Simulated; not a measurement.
# Zr2WO3: a trial structure relaxed, part 2 of 3

Where does Zr2WO3 go from the start given, Li3CeBi2 type (P-3m1, No. 164)?

DFT PBE, scalar-relativistic, plane waves, PAW. The steps go on from the part before.

## (3) Rough relaxation on the coarse mesh

The input, input.yaml:

```yaml
crystal:
  lattice:
    - [3.8261941168, 0.0, 0.0]
    - [-1.9130970584, 3.3135813049, 0.0]
    - [0.0, 0.0, 6.114716117]
  atoms:
    - { symbol: Zr, position: [0.3333333333, 0.6666666667, 0.25328] }
    - { symbol: Zr, position: [0.6666666667, 0.3333333333, 0.74672] }
    - { symbol: W, position: [0.0, 0.0, 0.0] }
    - { symbol: O, position: [0.3333333333, 0.6666666667, 0.647] }
    - { symbol: O, position: [0.6666666667, 0.3333333333, 0.353] }
    - { symbol: O, position: [0.0, 0.0, 0.5] }
basis:
  ecutwfc: 420
kpoints:
  mp_grid: { grid: [6, 6, 4] }
hamiltonian:
  xc: pbe
scf:
  occupations: { method: gaussian, width: 0.1 }
  lower_state_search: "off"
output:
  forces: true
  stress: true
  eigenvalues: true
relax:
  adjacent_minimum: "off"
  f_tol: 0.04
  max_steps: 70
  cell: { stress_tol: 0.4 }
```

Started as:

```
$ dft run input.yaml --threads 1 --pin off --max-ram 2560MiB --backend cpu --events-out ev --progress --plain --runs-dir out
```

The program printed:

```text
Warning: RAYON_NUM_THREADS=1 ignored (pool sized by the plan → 1); use --threads N
Engine: dft, aarch64-unknown-linux-gnu
Pseudopotentials: kind: paw
Pseudopotential: Zr, paw, valence charge 12, recommended cutoff 420 eV (normal), Zr.paw
Pseudopotential: W, paw, valence charge 14, recommended cutoff 420 eV (normal), W.paw
Pseudopotential: O, paw, valence charge 6, recommended cutoff 420 eV (normal), O.paw
Functional definition: PBE
  parameter kappa = 0.804
  parameter beta = 0.06672455060314922
  exchange = pbe_x(kappa = kappa, mu = beta*pi^2/3)
  correlation = pbe_c(beta = beta)
Crystal: 6 atoms, lattice volume = 77.525 Å³
Basis set: ecut = 420 eV, 1509 PW (Γ), exchange–correlation on 54×54×90 points (8 copies of the dense FFT grid, shifted against one another)
Bands: 34, of which v1, the nominal top of the filled ones, is band 28 counted from 1 (27 counted from 0)
Symmetry: 12 space group operations
Space group: P-3m1 (ITA 164), of the structure as read, at distance tolerance 4.3e-5 Å
k-points: 24 of 144
Non-local potential: Zr, projectors of the file, l = 0: 3, l = 1: 2, l = 2: 2, l = 3: 2
Non-local potential: W, projectors of the file, l = 0: 3, l = 1: 2, l = 2: 2, l = 3: 1
Non-local potential: O, projectors of the file, l = 0: 2, l = 1: 2, l = 2: 1
PAW form: soft (Blöchl's): semilocal exchange-correlation on the pseudo side does not see the compensation charge
PAW one-centre angular grid: Zr, 590 points (default); XC on 64 Gauss nodes
PAW one-centre angular grid: W, 590 points (default); XC on 64 Gauss nodes
PAW one-centre angular grid: O, 110 points (default); XC on 64 Gauss nodes
Initial density: superposition of atomic densities (neutral atoms: chi_scale 0, normalization atom), corrected by the library's trained network
Initial wavefunctions: pseudopotential atomic-orbital guess
Functional: x = pbe(κ = 0.804, μ = 0.2195149727645171), c = pbe(β = 0.06672455060314922)
SCF iter   1: F=—  HF=-20451.094636 eV  |F-HF|=—  |Δ(HF+E_count)|=         —  Δρ=2.01e-2  dr2=5.43e-1  ethr=1.77e-3  ⟨swp⟩=4.3  Hψ=3263  notcnv=0
preconditioner: auto → Kerker (q_TF=auto, 2.584 Å⁻¹)  [metal: Δε(μ)=0.011 eV  Ē_g=13.292 eV  σ=0.100 eV  W_gap=0.06  n_scr=22 (ndim 8)  ℏωp=28.0 eV  f_vac=0.000  D(μ)=5.64/eV (n_scr^D=66)]
SCF iter   2: F=—  HF=-20451.058183 eV  |F-HF|=—  |Δ(HF+E_count)|=   3.65e-2  Δρ=8.54e-3  dr2=1.16e-1  ethr=9.70e-4  ⟨swp⟩=1.1  Hψ=1011  notcnv=0
SCF iter   3: F=—  HF=-20451.049660 eV  |F-HF|=—  |Δ(HF+E_count)|=   8.52e-3  Δρ=1.91e-3  dr2=2.47e-3  ethr=2.07e-4  ⟨swp⟩=1.0  Hψ=804  notcnv=0
SCF iter   4: F=—  HF=-20451.049419 eV  |F-HF|=—  |Δ(HF+E_count)|=   2.41e-4  Δρ=7.32e-4  dr2=1.16e-3  ethr=4.41e-6  ⟨swp⟩=2.0  Hψ=1135  notcnv=0
SCF iter   5: F=—  HF=-20451.049348 eV  |F-HF|=—  |Δ(HF+E_count)|=   7.05e-5  Δρ=1.47e-4  dr2=1.86e-5  ethr=2.07e-6  ⟨swp⟩=1.0  Hψ=804  notcnv=0
SCF iter   6: F=—  HF=-20451.049393 eV  |F-HF|=—  |Δ(HF+E_count)|=   4.44e-5  Δρ=3.91e-5  dr2=1.22e-6  ethr=3.32e-8  ⟨swp⟩=2.0  Hψ=1139  notcnv=0
SCF iter   7: F=—  HF=-20451.049392 eV  |F-HF|=—  |Δ(HF+E_count)|=   9.89e-8  Δρ=1.03e-5  dr2=1.92e-7  ethr=1.79e-10  ⟨swp⟩=7.6  Hψ=3615  notcnv=0
SCF iter   8: F=-20451.049392 eV  HF=-20451.049392 eV  |F-HF|=2.69e-9  |Δ(HF+E_count)|=   1.26e-8  Δρ=2.88e-6  dr2=6.37e-9  ethr=1.79e-10  ⟨swp⟩=4.0  Hψ=2523  notcnv=0
SCF 1 converged in 8 iterations: F = -20451.049392 eV  dr2 = 6.37e-9
relax step   1: F+E_penalty+E_count = -20451.04939245 eV  Δ(F+E_penalty+E_count) = +0.000e0 eV  max|allowed force component| = 7.169e0 eV/Å  Δτ_max = 0.0000 Å  P = +4.413 GPa  Ω = 77.525 Å³  (8 SCF iters, dr2 threshold 1.00e-7 eV, accepted)
Crystal: 6 atoms, lattice volume = 78.843 Å³
Basis set: ecut = 420 eV, 1557 PW (Γ), exchange–correlation on 54×54×90 points (8 copies of the dense FFT grid, shifted against one another)
Initial density: handed on by an earlier stage of this run
Initial wavefunctions: those handed on with the density
SCF iter   1: F=—  HF=-20455.179355 eV  |F-HF|=—  |Δ(HF+E_count)|=         —  Δρ=6.02e-2  dr2=9.30e0  ethr=3.10e-3  ⟨swp⟩=8.2  Hψ=3498  notcnv=0
preconditioner: auto → Kerker (q_TF=auto, 2.577 Å⁻¹)  [metal: Δε(μ)=0.038 eV  Ē_g=8.529 eV  σ=0.100 eV  W_gap=0.21  n_scr=22 (ndim 8)  ℏωp=23.7 eV  f_vac=0.000  D(μ)=6.53/eV (n_scr^D=84)]
SCF iter   2: F=—  HF=-20454.091527 eV  |F-HF|=—  |Δ(HF+E_count)|=    1.09e0  Δρ=2.35e-2  dr2=1.38e0  ethr=3.10e-3  ⟨swp⟩=2.6  Hψ=1500  notcnv=0  defer=14
SCF iter   3: F=—  HF=-20453.885746 eV  |F-HF|=—  |Δ(HF+E_count)|=   2.06e-1  Δρ=1.23e-2  dr2=4.94e-1  ethr=2.46e-3  ⟨swp⟩=1.9  Hψ=1065  notcnv=0  defer=13
SCF iter   4: F=—  HF=-20453.767300 eV  |F-HF|=—  |Δ(HF+E_count)|=   1.18e-1  Δρ=4.01e-3  dr2=1.72e-2  ethr=8.82e-4  ⟨swp⟩=2.2  Hψ=1239  notcnv=0  defer=14
SCF iter   5: F=—  HF=-20453.764303 eV  |F-HF|=—  |Δ(HF+E_count)|=   3.00e-3  Δρ=1.10e-3  dr2=1.46e-3  ethr=3.07e-5  ⟨swp⟩=2.1  Hψ=1313  notcnv=0  defer=12
SCF iter   6: F=—  HF=-20453.764319 eV  |F-HF|=—  |Δ(HF+E_count)|=   1.68e-5  Δρ=3.32e-4  dr2=1.05e-4  ethr=2.61e-6  ⟨swp⟩=2.0  Hψ=1089  notcnv=0  defer=12
SCF iter   7: F=—  HF=-20453.764384 eV  |F-HF|=—  |Δ(HF+E_count)|=   6.47e-5  Δρ=9.70e-5  dr2=6.79e-6  ethr=1.87e-7  ⟨swp⟩=2.0  Hψ=1142  notcnv=0  defer=11
SCF iter   8: F=—  HF=-20453.764384 eV  |F-HF|=—  |Δ(HF+E_count)|=   9.04e-8  Δρ=2.92e-5  dr2=9.10e-7  ethr=1.21e-8  ⟨swp⟩=2.0  Hψ=1176  notcnv=0  defer=11
SCF iter   9: F=-20453.764384 eV  HF=-20453.764384 eV  |F-HF|=6.79e-8  |Δ(HF+E_count)|=   2.79e-8  Δρ=7.51e-6  dr2=8.22e-8  ethr=1.07e-9  ⟨swp⟩=7.9  Hψ=3261  notcnv=0
SCF 2 converged in 9 iterations: F = -20453.764384 eV  dr2 = 8.22e-8
relax step   2: F+E_penalty+E_count = -20453.76438408 eV  Δ(F+E_penalty+E_count) = -2.715e0 eV  max|allowed force component| = 4.724e0 eV/Å  Δτ_max = 0.1987 Å  P = -2.165 GPa  Ω = 78.843 Å³  energy of the carried Pulay correction = -3.892e-3 eV  (9 SCF iters, dr2 threshold 6.00e-7 eV, accepted)
Crystal: 6 atoms, lattice volume = 77.351 Å³
Basis set: ecut = 420 eV, 1521 PW (Γ), exchange–correlation on 54×54×90 points (8 copies of the dense FFT grid, shifted against one another)
SCF iter   1: F=—  HF=-20455.985700 eV  |F-HF|=—  |Δ(HF+E_count)|=         —  Δρ=4.53e-2  dr2=5.53e0  ethr=3.10e-3  ⟨swp⟩=9.1  Hψ=3619  notcnv=0
preconditioner: auto → Kerker (q_TF=auto, 2.585 Å⁻¹)  [metal: Δε(μ)=0.084 eV  Ē_g=8.799 eV  σ=0.100 eV  W_gap=0.44  n_scr=22 (ndim 8)  ℏωp=23.9 eV  f_vac=0.000  D(μ)=4.04/eV (n_scr^D=36)]
SCF iter   2: F=—  HF=-20455.378189 eV  |F-HF|=—  |Δ(HF+E_count)|=   6.08e-1  Δρ=1.55e-2  dr2=7.74e-1  ethr=3.10e-3  ⟨swp⟩=2.4  Hψ=1255  notcnv=0  defer=16
SCF iter   3: F=—  HF=-20455.267265 eV  |F-HF|=—  |Δ(HF+E_count)|=   1.11e-1  Δρ=7.53e-3  dr2=2.71e-1  ethr=1.38e-3  ⟨swp⟩=2.0  Hψ=1028  notcnv=0  defer=14
SCF iter   4: F=—  HF=-20455.211235 eV  |F-HF|=—  |Δ(HF+E_count)|=   5.60e-2  Δρ=3.62e-3  dr2=1.49e-2  ethr=4.84e-4  ⟨swp⟩=2.5  Hψ=1261  notcnv=0  defer=16
SCF iter   5: F=—  HF=-20455.207285 eV  |F-HF|=—  |Δ(HF+E_count)|=   3.95e-3  Δρ=1.28e-3  dr2=1.91e-3  ethr=2.66e-5  ⟨swp⟩=2.0  Hψ=1326  notcnv=0  defer=14
SCF iter   6: F=—  HF=-20455.207144 eV  |F-HF|=—  |Δ(HF+E_count)|=   1.41e-4  Δρ=3.04e-4  dr2=4.50e-5  ethr=3.40e-6  ⟨swp⟩=2.0  Hψ=1064  notcnv=0  defer=14
SCF iter   7: F=—  HF=-20455.207179 eV  |F-HF|=—  |Δ(HF+E_count)|=   3.46e-5  Δρ=5.61e-5  dr2=2.33e-6  ethr=8.03e-8  ⟨swp⟩=2.0  Hψ=1133  notcnv=0  defer=14
SCF iter   8: F=-20455.207179 eV  HF=-20455.207179 eV  |F-HF|=1.75e-7  |Δ(HF+E_count)|=   5.35e-7  Δρ=2.66e-5  dr2=3.30e-7  ethr=1.07e-9  ⟨swp⟩=8.9  Hψ=3562  notcnv=0
SCF 3 converged in 8 iterations: F = -20455.207179 eV  dr2 = 3.30e-7
relax step   3: F+E_penalty+E_count = -20455.20717892 eV  Δ(F+E_penalty+E_count) = -1.443e0 eV  max|allowed force component| = 1.177e0 eV/Å  Δτ_max = 0.1949 Å  P = +2.163 GPa  Ω = 77.351 Å³  energy of the carried Pulay correction = +5.194e-4 eV  (8 SCF iters, dr2 threshold 6.00e-7 eV, accepted)
[... from here on, the SCF cycles and remarks between the steps are left out ...]
relax step   4: F+E_penalty+E_count = -20455.62379651 eV  Δ(F+E_penalty+E_count) = -4.166e-1 eV  max|allowed force component| = 6.797e-1 eV/Å  Δτ_max = 0.1010 Å  P = +0.012 GPa  Ω = 79.029 Å³  energy of the carried Pulay correction = -4.434e-3 eV  (8 SCF iters, dr2 threshold 6.00e-7 eV, accepted)
relax step   5: F+E_penalty+E_count = -20455.88559114 eV  Δ(F+E_penalty+E_count) = -2.618e-1 eV  max|allowed force component| = 1.162e0 eV/Å  Δτ_max = 0.0526 Å  P = +0.453 GPa  Ω = 79.047 Å³  energy of the carried Pulay correction = -4.488e-3 eV  (7 SCF iters, dr2 threshold 6.00e-7 eV, accepted)
relax step   6: F+E_penalty+E_count = -20456.12043531 eV  Δ(F+E_penalty+E_count) = -2.348e-1 eV  max|allowed force component| = 8.595e-1 eV/Å  Δτ_max = 0.0686 Å  P = +0.240 GPa  Ω = 79.077 Å³  energy of the carried Pulay correction = -4.574e-3 eV  (7 SCF iters, dr2 threshold 6.00e-7 eV, accepted)
relax step   7: F+E_penalty+E_count = -20456.26263024 eV  Δ(F+E_penalty+E_count) = -1.422e-1 eV  max|allowed force component| = 4.678e-1 eV/Å  Δτ_max = 0.0850 Å  P = -0.613 GPa  Ω = 79.529 Å³  energy of the carried Pulay correction = -5.889e-3 eV  (7 SCF iters, dr2 threshold 6.00e-7 eV, accepted)
relax step   8: F+E_penalty+E_count = -20456.35504861 eV  Δ(F+E_penalty+E_count) = -9.242e-2 eV  max|allowed force component| = 3.531e-1 eV/Å  Δτ_max = 0.1707 Å  P = +1.307 GPa  Ω = 78.331 Å³  energy of the carried Pulay correction = -2.388e-3 eV  (8 SCF iters, dr2 threshold 6.00e-7 eV, accepted)
relax step   9: F+E_penalty+E_count = -20456.35215204 eV  Δ(F+E_penalty+E_count) = +2.897e-3 eV  max|allowed force component| = 1.716e-1 eV/Å  Δτ_max = 0.0227 Å  P = -2.931 GPa  Ω = 79.082 Å³  energy of the carried Pulay correction = -4.591e-3 eV  (7 SCF iters, dr2 threshold 6.00e-7 eV, rejected (line search))
relax step  10: F+E_penalty+E_count = -20456.37973440 eV  Δ(F+E_penalty+E_count) = -2.469e-2 eV  max|allowed force component| = 1.343e-1 eV/Å  Δτ_max = 0.0282 Å  P = -0.168 GPa  Ω = 78.400 Å³  energy of the carried Pulay correction = -2.590e-3 eV  (9 SCF iters, accepted)
relax step  11: F+E_penalty+E_count = -20456.38155695 eV  Δ(F+E_penalty+E_count) = -1.823e-3 eV  max|allowed force component| = 8.295e-2 eV/Å  Δτ_max = 0.0126 Å  P = +0.744 GPa  Ω = 77.917 Å³  energy of the carried Pulay correction = -1.164e-3 eV  (6 SCF iters, dr2 threshold 6.00e-7 eV, accepted)
relax step  12: F+E_penalty+E_count = -20456.38261525 eV  Δ(F+E_penalty+E_count) = -1.058e-3 eV  max|allowed force component| = 2.356e-3 eV/Å  Δτ_max = 0.0053 Å  P = +0.031 GPa  Ω = 78.252 Å³  energy of the carried Pulay correction = -2.154e-3 eV  (6 SCF iters, dr2 threshold 6.00e-7 eV, accepted)
relax step  13: F+E_penalty+E_count = -20456.53649003 eV  Δ(F+E_penalty+E_count) = -1.539e-1 eV  max|allowed force component| = 3.438e-3 eV/Å  Δτ_max = 0.0000 Å  P = +2.112 GPa  Ω = 78.252 Å³  stress off target by 5.72e0 GPa  SCF on the basis re-selected at this cell (its energy is not comparable with the rows above)  (7 SCF iters)
relax step  14: F+E_penalty+E_count = -20456.57583634 eV  Δ(F+E_penalty+E_count) = -3.935e-2 eV  max|allowed force component| = 1.390e-2 eV/Å  Δτ_max = 0.0058 Å  P = +0.528 GPa  Ω = 79.597 Å³  energy of the carried Pulay correction = -4.712e-3 eV  (7 SCF iters, dr2 threshold 6.00e-7 eV, accepted)
relax step  15: F+E_penalty+E_count = -20456.58015304 eV  Δ(F+E_penalty+E_count) = -4.317e-3 eV  max|allowed force component| = 3.716e-2 eV/Å  Δτ_max = 0.0038 Å  P = -0.177 GPa  Ω = 80.366 Å³  energy of the carried Pulay correction = -7.698e-3 eV  (7 SCF iters, dr2 threshold 6.00e-7 eV, accepted)
Basis set: ecut = 420 eV, 1555 PW (Γ), exchange–correlation on 48×48×108 points (8 copies of the dense FFT grid, shifted against one another)
iter 1 solved again at ethr=4.19e-8 eV; its pass at ethr=3.10e-3 eV (dr2=2.35e-5 eV) is discarded
SCF iter   1: F=—  HF=-20456.590537 eV  |F-HF|=—  |Δ(HF+E_count)|=         —  Δρ=3.98e-4  dr2=1.64e-5  ethr=4.19e-8  ⟨swp⟩=3.0  Hψ=5627  notcnv=0
preconditioner: auto → Kerker (q_TF=auto, 2.569 Å⁻¹)  [metal: Δε(μ)=0.009 eV  Ē_g=8.703 eV  σ=0.100 eV  W_gap=0.05  n_scr=24 (ndim 8)  ℏωp=23.4 eV  f_vac=0.000  D(μ)=7.80/eV (n_scr^D=100)]
SCF iter   2: F=—  HF=-20456.590704 eV  |F-HF|=—  |Δ(HF+E_count)|=   1.67e-4  Δρ=2.00e-4  dr2=3.60e-6  ethr=2.93e-8  ⟨swp⟩=2.0  Hψ=1105  notcnv=0
SCF iter   3: F=—  HF=-20456.590731 eV  |F-HF|=—  |Δ(HF+E_count)|=   2.72e-5  Δρ=3.32e-5  dr2=1.22e-7  ethr=6.42e-9  ⟨swp⟩=2.0  Hψ=1138  notcnv=0
SCF iter   4: F=—  HF=-20456.590732 eV  |F-HF|=—  |Δ(HF+E_count)|=   7.25e-7  Δρ=3.60e-6  dr2=1.36e-8  ethr=2.18e-10  ⟨swp⟩=2.0  Hψ=1167  notcnv=0
iter 5 did not close the SCF: its close was put off for the readings that it lacked (scf_convergence_deferred on its scf_iter line)
SCF iter   5: F=-20456.590732 eV  HF=-20456.590732 eV  |F-HF|=2.02e-9  |Δ(HF+E_count)|=   2.78e-9  Δρ=1.43e-6  dr2=3.57e-9  ethr=2.44e-11  ⟨swp⟩=2.0  Hψ=908  notcnv=0
SCF iter   6: F=-20456.590732 eV  HF=-20456.590732 eV  |F-HF|=5.64e-10  |Δ(HF+E_count)|=  1.89e-10  Δρ=4.57e-7  dr2=6.85e-10  ethr=6.37e-12  ⟨swp⟩=2.3  Hψ=2692  notcnv=0
SCF 16 converged in 6 iterations: F = -20456.590732 eV  dr2 = 6.85e-10
relax step  16: F+E_penalty+E_count = -20456.59073174 eV  Δ(F+E_penalty+E_count) = -1.058e-2 eV  max|allowed force component| = 3.760e-2 eV/Å  Δτ_max = 0.0000 Å  P = -0.107 GPa  Ω = 80.366 Å³  stress off target by 3.93e-1 GPa  SCF on the basis re-selected at this cell (its energy is not comparable with the rows above)  (6 SCF iters)
basis re-selected at this cell: Δ(F+E_penalty+E_count) = -1.058e-2 eV, ΔP = +0.070 GPa vs the last step (what re-selecting the basis moved, of the pressure what is left beyond the Pulay correction that the steps carried, after the strain that the cell walked since its last selection, with what the two solves' SCF thresholds leave and, on support functions, any second-order correction that the steps lacked; it is no measure of the basis error at this ecutwfc). The dense FFT grid was sized anew with the basis: this SCF ran on 24×24×54 points, the steps before it on 24×24×50, so part of this shift can come from that change (see relax.cell in the input reference). This SCF's stress stands 3.93e-1 GPa from its target on what of the cell is left free (relax.cell.stress_tol is 4.00e-1 GPa) and its largest allowed force component is 3.76e-2 eV/Å (relax.f_tol is 4.00e-2 eV/Å): within both
SCF converged after 6 iterations
Free energy (F): -20456.590732 eV
Harris-Foulkes:  -20456.590732 eV  (|F-HF|=5.64e-10)
Internal energy: -20456.551755 eV  (E = F + TS)
E sigma→0 (E₀):  -20456.571243 eV
Entropy (-TS):   -0.038977 eV (-6.496 meV/atom)
Fermi energy:    15.363740 eV
--- Per-component energies (eV) ---
  E_band       = -277.685790
  E_kinetic    = 1642.612172
  E_local      = -2769.080919  (includes V_loc(G=0)·N_el)
  E_nonlocal   = 303.688215
  E_hartree    = 919.283483
  E_xc         = -811.139970
  E_vxc        = -902.690626  (∫ρ·V_xc dr)
  E_paw        = -14943.469705  (= ΣΔE_a)
  E_vpaw       = -390.788910  (= ΣTr[D̂ρ^β])
  E_aug_tail   = 0.007353  (compensation charges beyond the density's cutoff)
  E_ewald      = -4798.452384
  E_smearing   = -0.038977  (= −TS)
  E_closure    = 0.000000  (closes the sum)
  Σ components = -20456.590732   (vs F -20456.590732, Δ=0.00e0)
--- Forces (eV/Å), atoms counted from 1 ---
  atom   1  Zr     0.00000000    -0.00000000     0.03759543
  atom   2  Zr     0.00000000     0.00000000    -0.03759543
  atom   3  W      0.00000000     0.00000000     0.00000000
  atom   4  O      0.00000000    -0.00000000    -0.02121121
  atom   5  O     -0.00000000     0.00000000     0.02121121
  atom   6  O     -0.00000000     0.00000000     0.00000000
  max |Σ_I F_I| component: 3.70e-17 eV/Å
--- Stress (GPa, compression-positive) ---
       -0.356302       0.000000       0.000000
        0.000000      -0.356302      -0.000000
        0.000000      -0.000000       0.392599
  P = ⅓ Tr σ = -0.1067 GPa (-1.067 kbar)
--- Band table (eV; the first three rows and the last of 24) ---
  k-point 0: bands = ["-58.8319", "-34.2577", "-34.2370", "-23.0514", "-23.0514", "-22.9159", "-12.4758", "-12.2238", "-12.2211", "-12.2211", "-12.1986", "-12.1986", "-5.0569", "-4.7280", "-2.9461", "8.0664", "8.0664", "8.3752", "8.3752", "8.5179", "9.3940", "11.3493", "11.7813", "11.7813", "12.3440", "14.1797", "14.1797", "14.4030", "15.8459", "15.8459", "16.5722", "17.6945", "17.7002", "17.7002"]
  k-point 1: bands = ["-58.8319", "-34.2580", "-34.2367", "-23.0514", "-23.0514", "-22.9160", "-12.4668", "-12.2335", "-12.2204", "-12.2204", "-12.1993", "-12.1993", "-5.0408", "-4.7436", "-2.9452", "8.0234", "8.0234", "8.3522", "8.4303", "8.4303", "9.7115", "10.9976", "11.7535", "11.7535", "12.6326", "14.2556", "14.2556", "14.6906", "15.8828", "15.8851", "15.8851", "16.8632", "16.8632", "18.0442"]
  k-point 2: bands = ["-58.8319", "-34.2583", "-34.2364", "-23.0514", "-23.0514", "-22.9160", "-12.4570", "-12.2440", "-12.2196", "-12.2196", "-12.2000", "-12.2000", "-5.0228", "-4.7611", "-2.9443", "7.9896", "7.9896", "8.2338", "8.4766", "8.4766", "10.1315", "10.5621", "11.7262", "11.7262", "12.8928", "14.3421", "14.3421", "15.1404", "15.2675", "15.9515", "15.9515", "16.4423", "16.4423", "17.6674"]
  k-point 23: bands = ["-58.8280", "-34.1933", "-34.1933", "-23.1204", "-23.1204", "-22.9020", "-12.9775", "-12.9775", "-12.5874", "-12.4946", "-12.2332", "-12.2332", "-3.6307", "-3.6307", "-3.1895", "8.4140", "8.4140", "9.1188", "9.1188", "9.4872", "10.1673", "10.6352", "11.4403", "11.4403", "13.5928", "13.5928", "13.8860", "15.0375", "15.7680", "15.7680", "16.9934", "17.4784", "17.9895", "17.9895"]
--- Relaxed structure (14 steps of the walk, 13 accepted, 2 SCFs on fresh bases) ---
  F+E_penalty+E_count = -20456.59073174 eV   max|allowed force component| = 3.760e-2 eV/Å   (the final SCF, on the basis selected at the relaxed cell)
  cell:  # Å, volume = 80.3661 Å³
    - [3.5085790388031795, -7.479862887686507e-34, 4.242851031233948e-17]
    - [-1.7542895194015897, 3.038518578789141, -2.1214255156169744e-17]
    - [6.780583731764912e-17, 8.930044458068423e-33, 7.538414054746811]
  atoms:
    - { symbol: Zr, position: [0.3333333333333333, 0.6666666666666666, 0.306277043596043] }
    - { symbol: Zr, position: [0.6666666666666666, 0.3333333333333333, 0.6937229564039571] }
    - { symbol: W, position: [-1.4240577834533466e-34, -3.5926599598819374e-34, -6.14675719913406e-19] }
    - { symbol: O, position: [0.3333333333333333, 0.6666666666666666, 0.7343939930976243] }
    - { symbol: O, position: [0.6666666666666666, 0.3333333333333333, 0.26560600690237585] }
    - { symbol: O, position: [-1.5407439555097887e-33, -2.7370965533629688e-36, 0.5] }
```

Run time: 75 s. Hardware: 1 thread of Arm Neoverse V1, shared host; peak memory 0.39 GiB.

Relaxation path:

| step | energy from step 1 (eV/cell) | largest force component (eV/Å) | pressure (GPa) | volume (Å³) |
| --- | --- | --- | --- | --- |
| 1 | 0.0000 | 7.1690 | 4.41 | 77.52 |
| 2 | -2.7150 | 4.7239 | -2.17 | 78.84 |
| 3 | -4.1578 | 1.1765 | 2.16 | 77.35 |
| 4 | -4.5744 | 0.6797 | 0.01 | 79.03 |
| 5 | -4.8362 | 1.1617 | 0.45 | 79.05 |
| 6 | -5.0710 | 0.8595 | 0.24 | 79.08 |
| 7 | -5.2132 | 0.4678 | -0.61 | 79.53 |
| 8 | -5.3057 | 0.3531 | 1.31 | 78.33 |
| 9 | -5.3028 | 0.1716 | -2.93 | 79.08 |
| 10 | -5.3303 | 0.1343 | -0.17 | 78.40 |
| 11 | -5.3322 | 0.0829 | 0.74 | 77.92 |
| 12 | -5.3332 | 0.0024 | 0.03 | 78.25 |
| 13 | -5.4871 | 0.0034 | 2.11 | 78.25 |
| 14 | -5.5264 | 0.0139 | 0.53 | 79.60 |
| 15 | -5.5308 | 0.0372 | -0.18 | 80.37 |
| 16 | -5.5413 | 0.0376 | -0.11 | 80.37 |

Step 1 is the start. Steps 13, 16 each repeat the geometry before them on a plane-wave basis chosen anew, so the energy can jump there without any move. Step 9 was tried and not accepted.

|  | before | after | change |
| --- | --- | --- | --- |
| a (Å) | 3.826 | 3.509 | -8.3 % |
| b (Å) | 3.826 | 3.509 | -8.3 % |
| c (Å) | 6.115 | 7.538 | +23.3 % |
| volume (Å³/atom) | 12.92 | 13.39 | +3.7 % |
| shortest distance (Å) | 2.292 | 2.049 | -10.6 % |
| space group (0.01 Å) | P-3m1 | P-3m1 | same |

Forces and stress were held to the start's 12 operations: a distortion of lower symmetry was not tested.

[end of part 2 of 3]
